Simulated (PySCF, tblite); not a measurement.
# C7H7NO: protonation, NMR shifts, part 2 of 4

tblite 0.8.0 and PySCF 2.14.0. Atoms count from 0. The steps go on from the part before.

### Step 10. Single point (C₇H₇NO): wB97X-D3(BJ)/def2-TZVP in 1,4-dioxane

Geometry: PBE0-D3(BJ)/def2-SVP.

What the job is given:

```
{"job": {"kind": "sp", "xc": "wB97X", "basis": "def2-TZVP", "d3": "d3bj", "grid": 2, "solvent": "1,4-dioxane"}, "charge": 0, "multiplicity": 1}
N      2.786077    -0.302858     0.151213
C      1.431609    -0.146997     0.081423
C      0.576170    -0.917938     0.900468
C     -0.795254    -0.784766     0.804796
C     -1.369369     0.116321    -0.105804
C     -2.827508     0.248806    -0.200461
O     -3.625738    -0.374965     0.459054
C     -0.523156     0.881859    -0.917378
C      0.853980     0.758352    -0.832029
H      3.181229    -0.795405     0.938730
H      3.381615     0.386022    -0.284221
H      1.012500    -1.624332     1.612010
H     -1.465185    -1.375363     1.434572
H     -3.172752     1.000182    -0.959659
H     -0.959553     1.588866    -1.629959
H      1.502378     1.360597    -1.473826
```

Output:

```text
final grid: 138264 points
cycle   1  E = -401.2478885401  dE = -4.768e-04  |g| = 2.022e-02  |ddm| = 2.473e-01
cycle   2  E = -401.2479024343  dE = -1.389e-05  |g| = 2.249e-02  |ddm| = 8.389e-02
cycle   3  E = -401.2479901750  dE = -8.774e-05  |g| = 3.044e-03  |ddm| = 2.683e-02
cycle   4  E = -401.2479942353  dE = -4.060e-06  |g| = 1.619e-03  |ddm| = 1.347e-02
cycle   5  E = -401.2479956174  dE = -1.382e-06  |g| = 5.192e-04  |ddm| = 7.531e-03
cycle   6  E = -401.2479958187  dE = -2.013e-07  |g| = 2.464e-04  |ddm| = 3.164e-03
cycle   7  E = -401.2479958719  dE = -5.324e-08  |g| = 7.204e-05  |ddm| = 1.735e-03
cycle   8  E = -401.2479958771  dE = -5.217e-09  |g| = 2.986e-05  |ddm| = 3.762e-04
converged SCF energy = -401.2479958771
```

It took 47 s on 1 thread of Arm Neoverse N1, shared host; peak memory 1.7 GiB.

### Step 11. Single point (C7H8NO+, [NH2+]=C1C=CC(=CO)C=C1): wB97X-D3(BJ)/def2-TZVP in 1,4-dioxane

Geometry: PBE0-D3(BJ)/def2-SVP.

What the job is given:

```
{"job": {"kind": "sp", "xc": "wB97X", "basis": "def2-TZVP", "d3": "d3bj", "grid": 2, "solvent": "1,4-dioxane"}, "charge": 1, "multiplicity": 1}
N      2.742835    -0.205455     0.196550
C      1.420451    -0.112218     0.112178
C      0.586190    -0.920490     0.948603
C     -0.770443    -0.830357     0.862262
C     -1.382647     0.073686    -0.063427
C     -2.756397     0.182254    -0.179793
O     -3.561550    -0.534560     0.545157
C     -0.543759     0.881244    -0.892554
C      0.815074     0.793530    -0.811755
H      3.185587    -0.843186     0.847070
H      3.349565     0.357343    -0.387450
H      1.050605    -1.610989     1.655994
H     -1.404100    -1.448474     1.501337
H     -3.194908     0.888306    -0.897717
H     -0.998206     1.576890    -1.602843
H      1.449669     1.411271    -1.450367
H     -4.495022    -0.355455     0.360605
```

Output:

```text
final grid: 143632 points
cycle   1  E = -401.6497440284  dE = -2.192e-04  |g| = 1.041e-02  |ddm| = 2.002e-01
cycle   2  E = -401.6497590623  dE = -1.503e-05  |g| = 8.753e-03  |ddm| = 3.877e-02
cycle   3  E = -401.6497761702  dE = -1.711e-05  |g| = 1.368e-03  |ddm| = 7.390e-03
cycle   4  E = -401.6497769381  dE = -7.679e-07  |g| = 5.548e-04  |ddm| = 4.859e-03
cycle   5  E = -401.6497770814  dE = -1.433e-07  |g| = 1.964e-04  |ddm| = 1.682e-03
cycle   6  E = -401.6497771009  dE = -1.945e-08  |g| = 9.910e-05  |ddm| = 3.371e-04
cycle   7  E = -401.6497771063  dE = -5.356e-09  |g| = 3.168e-05  |ddm| = 3.362e-04
converged SCF energy = -401.6497771063
```

Wall time 45 s (1 thread of Arm Neoverse N1, shared host); peak memory 1.7 GiB.

### Step 12. Relaxing the molecule with GFN2-xTB

This step treats C₇H₈NO+, `[NH2+]=C1C=CC(C=O)=CC1`.

What the job is given:

```
{"job": {"kind": "relax", "xc": "GFN2-xTB", "basis": "xTB"}, "charge": 1, "multiplicity": 1}
N      2.802300    -0.309000     0.145900
C      1.420900    -0.138300     0.058400
C      0.593600    -0.925600     0.903700
C     -0.797700    -0.770100     0.784200
C     -1.372600     0.112500    -0.094500
C     -2.838500     0.247100    -0.209200
O     -3.625300    -0.369100     0.448000
C     -0.511700     0.890900    -0.912400
C      0.863000     0.751500    -0.833300
H      3.171900    -0.798100     0.944000
H      3.374700     0.382100    -0.291100
H      1.004000    -1.631000     1.611900
H     -1.476400    -1.373000     1.451200
H     -3.165300     0.998300    -0.968500
H     -0.967000     1.605800    -1.629500
H      1.496000     1.362500    -1.452800
H      0.529300    -0.137300     1.625600
```

Output:

```text
step      E/eV     max force
  0    -694.78551    4.471
  1    -695.16534    2.162
  2    -695.31914    1.382
  3    -695.51060    1.054
  4    -695.57137    0.890
  5    -695.63420    0.836
  6    -695.67795    0.614
  7    -695.71667    0.536
  8    -695.75090    0.467
  9    -695.76680    0.411
 10    -695.78297    0.300
 11    -695.79625    0.246
 12    -695.80771    0.232
 13    -695.81649    0.207
 14    -695.82443    0.230
 15    -695.83168    0.206
 16    -695.83758    0.175
 17    -695.84204    0.165
 18    -695.84596    0.179
 19    -695.85008    0.192
 20    -695.85444    0.159
 21    -695.85823    0.154
 22    -695.86144    0.155
 23    -695.86465    0.150
 24    -695.86832    0.150
 25    -695.87214    0.155
 26    -695.87558    0.137
 27    -695.87825    0.140
 28    -695.88109    0.114
 29    -695.88359    0.125
 30    -695.88611    0.111
 31    -695.88765    0.080
 32    -695.88839    0.045
 33    -695.88873    0.045
 34    -695.88896    0.038
 35    -695.88915    0.039
 36    -695.88933    0.037
 37    -695.88950    0.041
 38    -695.88968    0.035
 39    -695.88988    0.038
 40    -695.89013    0.049
 41    -695.89041    0.047
 42    -695.89065    0.038
 43    -695.89082    0.029
 44    -695.89097    0.033
 45    -695.89111    0.027
 46    -695.89125    0.026
 47    -695.89140    0.039
 48    -695.89156    0.041
 49    -695.89175    0.040
 50    -695.89200    0.037
 51    -695.89227    0.039
 52    -695.89250    0.039
 53    -695.89273    0.041
 54    -695.89304    0.046
 55    -695.89345    0.044
 56    -695.89390    0.046
 57    -695.89425    0.058
 58    -695.89452    0.052
 59    -695.89478    0.047
 60    -695.89507    0.049
 61    -695.89532    0.045
 62    -695.89547    0.028
 63    -695.89555    0.018
 64    -695.89560    0.014
 65    -695.89563    0.013
 66    -695.89565    0.012
 67    -695.89568    0.013
 68    -695.89571    0.012
 69    -695.89572    0.008
```

Along the way: (not every step is listed)

| step | energy from step 0 (eV) | largest force (eV/Å) |
| --- | --- | --- |
| 0 | 0.0000 | 4.4710 |
| 1 | -0.3798 | 2.1621 |
| 2 | -0.5336 | 1.3824 |
| 3 | -0.7251 | 1.0542 |
| 4 | -0.7859 | 0.8896 |
| 5 | -0.8487 | 0.8358 |
| 6 | -0.8924 | 0.6141 |
| 7 | -0.9312 | 0.5359 |
| 8 | -0.9654 | 0.4672 |
| 13 | -1.0310 | 0.2066 |
| 18 | -1.0604 | 0.1794 |
| 23 | -1.0791 | 0.1500 |
| 28 | -1.0956 | 0.1142 |
| 33 | -1.1032 | 0.0447 |
| 38 | -1.1042 | 0.0352 |
| 43 | -1.1053 | 0.0288 |
| 48 | -1.1060 | 0.0410 |
| 53 | -1.1072 | 0.0405 |
| 58 | -1.1090 | 0.0521 |
| 63 | -1.1100 | 0.0175 |
| 64 | -1.1101 | 0.0137 |
| 65 | -1.1101 | 0.0134 |
| 66 | -1.1101 | 0.0119 |
| 67 | -1.1102 | 0.0134 |
| 68 | -1.1102 | 0.0116 |
| 69 | -1.1102 | 0.0081 |

Distances of close pairs at the start and the end, largest changes first:

| bond | before (Å) | after (Å) | change (Å) |
| --- | --- | --- | --- |
| N0–C1 | 1.395 | 1.315 | -0.080 |
| C2–C3 | 1.405 | 1.474 | +0.069 |
| C1–C2 | 1.421 | 1.484 | +0.063 |
| C3–H12 | 1.127 | 1.082 | -0.044 |
| C1–C8 | 1.378 | 1.412 | +0.034 |
| C7–H14 | 1.110 | 1.081 | -0.029 |
| C2–H16 | 1.071 | 1.099 | +0.028 |
| C7–C8 | 1.384 | 1.365 | -0.019 |

The end geometry stands in the next job.

### Step 13. Infrared spectrum with GFN2-xTB

What the job is given:

```
{"job": {"kind": "ir", "xc": "GFN2-xTB", "basis": "xTB"}, "charge": 1, "multiplicity": 1}
N      2.759402    -0.120036     0.254271
C      1.451632    -0.037416     0.143867
C      0.590399    -0.792429     1.087224
C     -0.860904    -0.637368     0.881212
C     -1.378904     0.140784    -0.101977
C     -2.863027     0.247657    -0.248522
O     -3.628077    -0.327906     0.466180
C     -0.501365     0.843366    -0.978731
C      0.855992     0.758659    -0.858650
H      3.202566    -0.687080     0.964045
H      3.366282     0.384547    -0.377930
H      0.836324    -1.863040     1.048692
H     -1.531331    -1.168894     1.543761
H     -3.190651     0.903542    -1.071816
H     -0.932914     1.457677    -1.756534
H      1.497107     1.304685    -1.535129
H      0.828609    -0.507762     2.121737
```

Output:

```text
mode    cm-1     km/mol
  1      63.1      5.94
  2     106.5      3.61
  3     185.5      7.79
  4     200.0     22.40
  5     279.1      0.09
  6     364.1      0.73
  7     394.7      2.57
  8     442.9      3.90
  9     470.6      5.95
 10     559.8     10.49
 11     604.0      5.97
 12     604.3      5.60
 13     628.3    254.83
 14     762.4     44.28
 15     774.8     47.45
 16     817.9      2.35
 17     831.5     11.57
 18     892.1      9.91
 19     933.3      0.23
 20     940.7      0.25
 21     957.1      8.27
 22     975.9      5.01
 23    1065.4      0.19
 24    1078.5     22.43
 25    1145.6    116.38
 26    1176.5      4.57
 27    1241.2      9.77
 28    1271.8     13.47
 29    1303.6    122.60
 30    1329.4      3.43
 31    1360.6     40.74
 32    1399.1     21.49
 33    1435.8      1.28
 34    1506.7    364.57
 35    1562.5    143.51
 36    1608.4    325.02
 37    1776.9    213.37
 38    2830.5     53.55
 39    2885.3     15.10
 40    2924.9     14.82
 41    3073.0     12.67
 42    3082.9      2.59
 43    3094.4      0.94
 44    3406.0    204.06
 45    3457.3     57.31
ZPE 345.750  H(298)-E 370.562  G(298)-E 259.561 kJ/mol  S 372.30 J/(mol K)
```

The strongest bands and the atoms that carry them (share of the mass-weighted mode):

| cm⁻¹ | km/mol | atoms |
| --- | --- | --- |
| 628 | 254.8 | H10 48 %, H9 33 %, N0 18 % |
| 1146 | 116.4 | C4 35 %, H14 25 %, H12 18 % |
| 1304 | 122.6 | H11 41 %, H16 41 %, C2 12 % |
| 1507 | 364.6 | C7 28 %, C8 21 %, C4 20 % |
| 1562 | 143.5 | C1 32 %, N0 25 %, C7 20 % |
| 1608 | 325.0 | C3 29 %, C4 28 %, C1 13 %, C8 12 % |
| 1777 | 213.4 | C5 56 %, O6 41 % |
| 3406 | 204.1 | H10 54 %, H9 43 % |

### Step 14. Optimising the geometry at PBE0-D3(BJ)/def2-SVP

This step treats C7H8NO+, `[NH2+]=C1C=CC(C=O)=CC1`.

The job, as its differences from that of step 13:

```diff
@@ -1,2 +1,2 @@
-{"job": {"kind": "ir", "xc": "GFN2-xTB", "basis": "xTB"}, "charge": 1, "multiplicity": 1}
+{"job": {"xc": "PBE0", "basis": "def2-SVP", "d3": "d3bj", "grid": 1, "kind": "geom"}, "charge": 1, "multiplicity": 1}
 N      2.759402    -0.120036     0.254271
```

Output:

```text
step   0  E = -400.52603937  max force = 0.007587
step   1  E = -400.52723972  max force = 0.002135
step   2  E = -400.52725956  max force = 0.000147
step   3  E = -400.52726007  max force = 0.000249
optimisation converged
```

Run time: 79 s. Hardware: 1 thread of Arm Neoverse N1, shared host; peak memory 0.87 GiB.

The steps of the relaxation:

| step | energy from step 0 (eV) | largest force component (eV/Å) |
| --- | --- | --- |
| 0 | 0.0000 | 0.3901 |
| 1 | -0.0327 | 0.1098 |
| 2 | -0.0332 | 0.0076 |
| 3 | -0.0332 | 0.0128 |

Distances of close pairs at the start and the end, largest changes first:

| bond | before (Å) | after (Å) | change (Å) |
| --- | --- | --- | --- |
| C7–H14 | 1.081 | 1.095 | +0.014 |
| C5–H13 | 1.102 | 1.117 | +0.014 |
| C3–H12 | 1.082 | 1.095 | +0.013 |
| C8–H15 | 1.080 | 1.092 | +0.012 |
| C4–C7 | 1.426 | 1.437 | +0.011 |
| C2–H16 | 1.099 | 1.109 | +0.009 |
| C2–H11 | 1.099 | 1.108 | +0.009 |
| C1–C2 | 1.484 | 1.492 | +0.008 |

The end geometry stands in the next job.

| at the end point | value |
| --- | --- |
| rotational constants (GHz, main isotopes) | 4.764, 0.985, 0.820 |

### Step 15. Single point (C7H8NO+, [NH2+]=C1C=CC(C=O)=CC1): wB97X-D3(BJ)/def2-TZVP

Geometry: PBE0-D3(BJ)/def2-SVP.

What the job is given:

```
{"job": {"kind": "sp", "xc": "wB97X", "basis": "def2-TZVP", "d3": "d3bj", "grid": 2}, "charge": 1, "multiplicity": 1}
N      2.765576    -0.097387     0.279681
C      1.459980    -0.015670     0.148811
C      0.587212    -0.777282     1.089455
C     -0.869641    -0.648465     0.880905
C     -1.386118     0.122282    -0.106545
C     -2.874528     0.207370    -0.272659
O     -3.627165    -0.402452     0.431557
C     -0.494171     0.838584    -0.975798
C      0.869820     0.780709    -0.866047
H      3.200214    -0.664180     1.001428
H      3.388558     0.408540    -0.343290
H      0.858847    -1.851272     1.054962
H     -1.551527    -1.192277     1.543099
H     -3.232236     0.873493    -1.094318
H     -0.929319     1.459729    -1.766153
H      1.507674     1.340854    -1.553049
H      0.827049    -0.482803     2.130872
```

Output:

```text
coarse grid: 14712 points
cycle   1  E = -401.4030982829  dE =  2.385e+00  |g| = 8.862e-01  |ddm| = 3.449e+00
cycle   2  E = -401.2928652354  dE =  1.102e-01  |g| = 1.293e+00  |ddm| = 3.125e+00
cycle   3  E = -401.5919520874  dE = -2.991e-01  |g| = 8.845e-02  |ddm| = 2.016e+00
cycle   4  E = -401.5936136491  dE = -1.662e-03  |g| = 6.239e-02  |ddm| = 1.741e-01
cycle   5  E = -401.5946070410  dE = -9.934e-04  |g| = 1.324e-02  |ddm| = 7.255e-02
cycle   6  E = -401.5946735570  dE = -6.652e-05  |g| = 5.023e-03  |ddm| = 3.375e-02
cycle   7  E = -401.5946861025  dE = -1.255e-05  |g| = 2.280e-03  |ddm| = 1.393e-02
cycle   8  E = -401.5946883700  dE = -2.268e-06  |g| = 5.016e-04  |ddm| = 8.481e-03
final grid: 143632 points
cycle   9  E = -401.5704070898  dE = -6.213e-05  |g| = 4.998e-03  |ddm| = 7.517e-02
cycle  10  E = -401.5704056852  dE =  1.405e-06  |g| = 6.062e-03  |ddm| = 1.162e-02
cycle  11  E = -401.5704117327  dE = -6.048e-06  |g| = 6.341e-04  |ddm| = 6.007e-03
cycle  12  E = -401.5704118071  dE = -7.442e-08  |g| = 2.932e-04  |ddm| = 8.216e-04
cycle  13  E = -401.5704118299  dE = -2.274e-08  |g| = 7.321e-05  |ddm| = 2.956e-04
cycle  14  E = -401.5704118315  dE = -1.664e-09  |g| = 2.682e-05  |ddm| = 1.063e-04
converged SCF energy = -401.5704118315
```

Wall time 66 s (1 thread of Arm Neoverse N1, shared host); peak memory 1.5 GiB.

### Step 16. Single point (C₇H₈NO+, [NH2+]=C1C=CC(C=O)=CC1): wB97X-D3(BJ)/def2-TZVP in 1,4-dioxane

Geometry: PBE0-D3(BJ)/def2-SVP.

The job, as its differences from that of step 15:

```diff
@@ -1,2 +1,2 @@
-{"job": {"kind": "sp", "xc": "wB97X", "basis": "def2-TZVP", "d3": "d3bj", "grid": 2}, "charge": 1, "multiplicity": 1}
+{"job": {"kind": "sp", "xc": "wB97X", "basis": "def2-TZVP", "d3": "d3bj", "grid": 2, "solvent": "1,4-dioxane"}, "charge": 1, "multiplicity": 1}
 N      2.765576    -0.097387     0.279681
```

Output:

```text
final grid: 143632 points
cycle   1  E = -401.6240789795  dE = -8.308e-04  |g| = 2.915e-02  |ddm| = 2.770e-01
cycle   2  E = -401.6240791632  dE = -1.837e-07  |g| = 3.381e-02  |ddm| = 7.277e-02
cycle   3  E = -401.6242733311  dE = -1.942e-04  |g| = 3.840e-03  |ddm| = 3.006e-02
cycle   4  E = -401.6242805957  dE = -7.265e-06  |g| = 2.419e-03  |ddm| = 1.097e-02
cycle   5  E = -401.6242830143  dE = -2.419e-06  |g| = 5.504e-04  |ddm| = 5.314e-03
cycle   6  E = -401.6242833455  dE = -3.312e-07  |g| = 3.184e-04  |ddm| = 2.751e-03
cycle   7  E = -401.6242834259  dE = -8.047e-08  |g| = 1.060e-04  |ddm| = 1.131e-03
cycle   8  E = -401.6242834385  dE = -1.254e-08  |g| = 3.392e-05  |ddm| = 3.804e-04
cycle   9  E = -401.6242834399  dE = -1.455e-09  |g| = 2.137e-05  |ddm| = 1.364e-04
converged SCF energy = -401.6242834399
```

Wall time 56 s (1 thread of Arm Neoverse N1, shared host); peak memory 1.7 GiB.

### Step 17. Relaxing the molecule with GFN2-xTB

This step treats C7H8NO+, `[NH2+]=C1C=CC(C=O)C=C1`.

What the job is given:

```
{"job": {"kind": "relax", "xc": "GFN2-xTB", "basis": "xTB"}, "charge": 1, "multiplicity": 1}
N      2.802300    -0.309000     0.145900
C      1.420900    -0.138300     0.058400
C      0.593600    -0.925600     0.903700
C     -0.797700    -0.770100     0.784200
C     -1.372600     0.112500    -0.094500
C     -2.838500     0.247100    -0.209200
O     -3.625300    -0.369100     0.448000
C     -0.511700     0.890900    -0.912400
C      0.863000     0.751500    -0.833300
H      3.171900    -0.798100     0.944000
H      3.374700     0.382100    -0.291100
H      1.004000    -1.631000     1.611900
H     -1.476400    -1.373000     1.451200
H     -3.165300     0.998300    -0.968500
H     -0.967000     1.605800    -1.629500
H      1.496000     1.362500    -1.452800
H     -1.416200     0.897000     0.619300
```

Output:

```text
step      E/eV     max force
  0    -694.48972    5.825
  1    -695.03536    1.956
  2    -695.19590    1.628
  3    -695.31105    1.046
  4    -695.40696    0.773
  5    -695.46399    0.676
  6    -695.51691    0.698
  7    -695.56563    0.528
  8    -695.59933    0.514
  9    -695.62810    0.412
 10    -695.65006    0.444
 11    -695.67034    0.394
 12    -695.69306    0.344
 13    -695.71544    0.343
 14    -695.73104    0.303
 15    -695.73978    0.195
 16    -695.74571    0.191
 17    -695.75121    0.244
 18    -695.75695    0.291
 19    -695.76304    0.263
 20    -695.77000    0.247
 21    -695.77757    0.228
 22    -695.78388    0.213
 23    -695.78804    0.189
 24    -695.79147    0.161
 25    -695.79628    0.162
 26    -695.80312    0.222
 27    -695.80943    0.180
 28    -695.81263    0.121
 29    -695.81437    0.096
 30    -695.81612    0.105
 31    -695.81819    0.140
 32    -695.82069    0.124
 33    -695.82360    0.138
 34    -695.82758    0.226
 35    -695.83401    0.303
 36    -695.84353    0.344
 37    -695.85436    0.288
 38    -695.86280    0.358
 39    -695.86783    0.176
 40    -695.87115    0.146
 41    -695.87452    0.128
 42    -695.87701    0.129
 43    -695.87989    0.143
 44    -695.88288    0.196
 45    -695.88616    0.148
 46    -695.88857    0.109
 47    -695.88987    0.078
 48    -695.89054    0.076
 49    -695.89116    0.061
 50    -695.89177    0.055
 51    -695.89242    0.053
 52    -695.89272    0.056
 53    -695.89296    0.033
 54    -695.89308    0.027
 55    -695.89317    0.026
 56    -695.89324    0.027
 57    -695.89331    0.021
 58    -695.89335    0.018
 59    -695.89338    0.016
 60    -695.89341    0.025
 61    -695.89345    0.028
 62    -695.89351    0.030
 63    -695.89359    0.024
 64    -695.89368    0.022
 65    -695.89377    0.024
 66    -695.89384    0.019
 67    -695.89389    0.015
 68    -695.89392    0.017
 69    -695.89396    0.028
 70    -695.89401    0.038
 71    -695.89406    0.035
 72    -695.89410    0.027
 73    -695.89413    0.013
 74    -695.89417    0.019
 75    -695.89423    0.024
 76    -695.89430    0.021
 77    -695.89439    0.041
 78    -695.89448    0.025
 79    -695.89465    0.029
 80    -695.89478    0.035
 81    -695.89489    0.023
 82    -695.89494    0.050
 83    -695.89501    0.032
 84    -695.89508    0.034
 85    -695.89514    0.014
 86    -695.89516    0.020
 87    -695.89518    0.017
 88    -695.89519    0.016
 89    -695.89522    0.012
 90    -695.89523    0.011
 91    -695.89525    0.010
 92    -695.89527    0.010
```

Along the way: (not every step is listed)

| step | energy from step 0 (eV) | largest force (eV/Å) |
| --- | --- | --- |
| 0 | 0.0000 | 5.8250 |
| 1 | -0.5456 | 1.9559 |
| 2 | -0.7062 | 1.6276 |
| 3 | -0.8213 | 1.0462 |
| 4 | -0.9172 | 0.7731 |
| 5 | -0.9743 | 0.6762 |
| 6 | -1.0272 | 0.6977 |
| 7 | -1.0759 | 0.5276 |
| 8 | -1.1096 | 0.5141 |
| 15 | -1.2501 | 0.1951 |
| 22 | -1.2942 | 0.2134 |
| 29 | -1.3247 | 0.0963 |
| 36 | -1.3538 | 0.3438 |
| 43 | -1.3902 | 0.1431 |
| 50 | -1.4020 | 0.0552 |
| 57 | -1.4036 | 0.0207 |
| 64 | -1.4040 | 0.0224 |
| 71 | -1.4043 | 0.0351 |
| 78 | -1.4048 | 0.0246 |
| 85 | -1.4054 | 0.0141 |
| 87 | -1.4055 | 0.0166 |
| 88 | -1.4055 | 0.0164 |
| 89 | -1.4055 | 0.0119 |
| 90 | -1.4055 | 0.0112 |
| 91 | -1.4055 | 0.0103 |
| 92 | -1.4055 | 0.0095 |

Distances of close pairs at the start and the end, largest changes first:

| bond | before (Å) | after (Å) | change (Å) |
| --- | --- | --- | --- |
| C3–C4 | 1.372 | 1.472 | +0.100 |
| C4–C5 | 1.477 | 1.574 | +0.098 |
| N0–C1 | 1.395 | 1.316 | -0.079 |
| C2–C3 | 1.405 | 1.347 | -0.058 |
| C1–C8 | 1.378 | 1.430 | +0.052 |
| C4–C7 | 1.420 | 1.471 | +0.052 |
| C3–H12 | 1.127 | 1.081 | -0.046 |
| C4–H16 | 1.062 | 1.102 | +0.040 |

The end geometry stands in the next job.

### Step 18. Harmonic vibrations with GFN2-xTB

What the job is given:

```
{"job": {"kind": "ir", "xc": "GFN2-xTB", "basis": "xTB"}, "charge": 1, "multiplicity": 1}
N      2.649357    -0.491747    -0.027779
C      1.382642    -0.153794     0.083475
C      0.538652    -0.792358     1.043950
C     -0.763110    -0.463497     1.149738
C     -1.400546     0.533714     0.275262
C     -2.629319    -0.070964    -0.501342
O     -3.079316    -1.138858    -0.284645
C     -0.481564     1.192780    -0.666103
C      0.820179     0.857176    -0.757231
H      3.051683    -1.210027     0.558552
H      3.254941    -0.046812    -0.703598
H      0.968778    -1.545236     1.687562
H     -1.399248    -0.964389     1.865246
H     -3.012854     0.630693    -1.255171
H     -0.891301     1.956640    -1.311346
H      1.466484     1.351136    -1.467731
H     -1.919856     1.288790     0.886590
```

Output:

```text
mode    cm-1     km/mol
  1      34.3      4.73
  2     102.4     13.69
  3     185.7      1.21
  4     236.9      1.41
  5     342.3      0.34
  6     367.7      5.41
  7     397.0      7.81
  8     485.9     11.34
  9     547.5      3.45
 10     577.9      2.39
 11     588.1      0.26
 12     616.2    255.19
 13     676.6     77.37
 14     772.5     48.49
 15     818.4      4.43
 16     831.4     27.46
 17     835.2     48.12
 18     911.3     43.75
 19     927.3      0.60
 20     931.8      4.86
 21     958.0     21.13
 22     963.5      7.65
 23     983.1    197.66
 24    1020.2    166.66
 25    1052.7     35.45
 26    1137.5      4.77
 27    1190.3      7.64
 28    1248.0     20.85
 29    1290.7     26.40
 30    1319.2      7.25
 31    1344.6      4.44
 32    1420.1     17.54
 33    1429.5     38.13
 34    1565.0    190.26
 35    1567.5    344.92
 36    1628.2    326.41
 37    1845.8    434.78
 38    2853.8     30.53
 39    2858.2     16.12
 40    3083.1      0.59
 41    3088.0      3.34
 42    3096.0      0.52
 43    3099.4      0.69
 44    3409.5    242.44
 45    3462.8     52.48
ZPE 347.520  H(298)-E 371.863  G(298)-E 261.527 kJ/mol  S 370.07 J/(mol K)
```

Which atoms move in the most intense modes:

| cm⁻¹ | km/mol | atoms |
| --- | --- | --- |
| 616 | 255.2 | H9 44 %, H10 35 %, N0 20 % |
| 983 | 197.7 | C4 49 % |
| 1020 | 166.7 | H16 62 %, C5 11 % |
| 1565 | 190.3 | C7 23 %, C1 21 %, C2 14 %, C8 13 % |
| 1568 | 344.9 | C1 33 %, N0 20 %, C3 16 %, C8 11 % |
| 1628 | 326.4 | C2 25 %, C3 24 %, C8 22 %, C7 21 % |
| 1846 | 434.8 | C5 54 %, O6 43 % |
| 3410 | 242.4 | H9 49 %, H10 48 % |

(Part 2 of 4 ends here.)
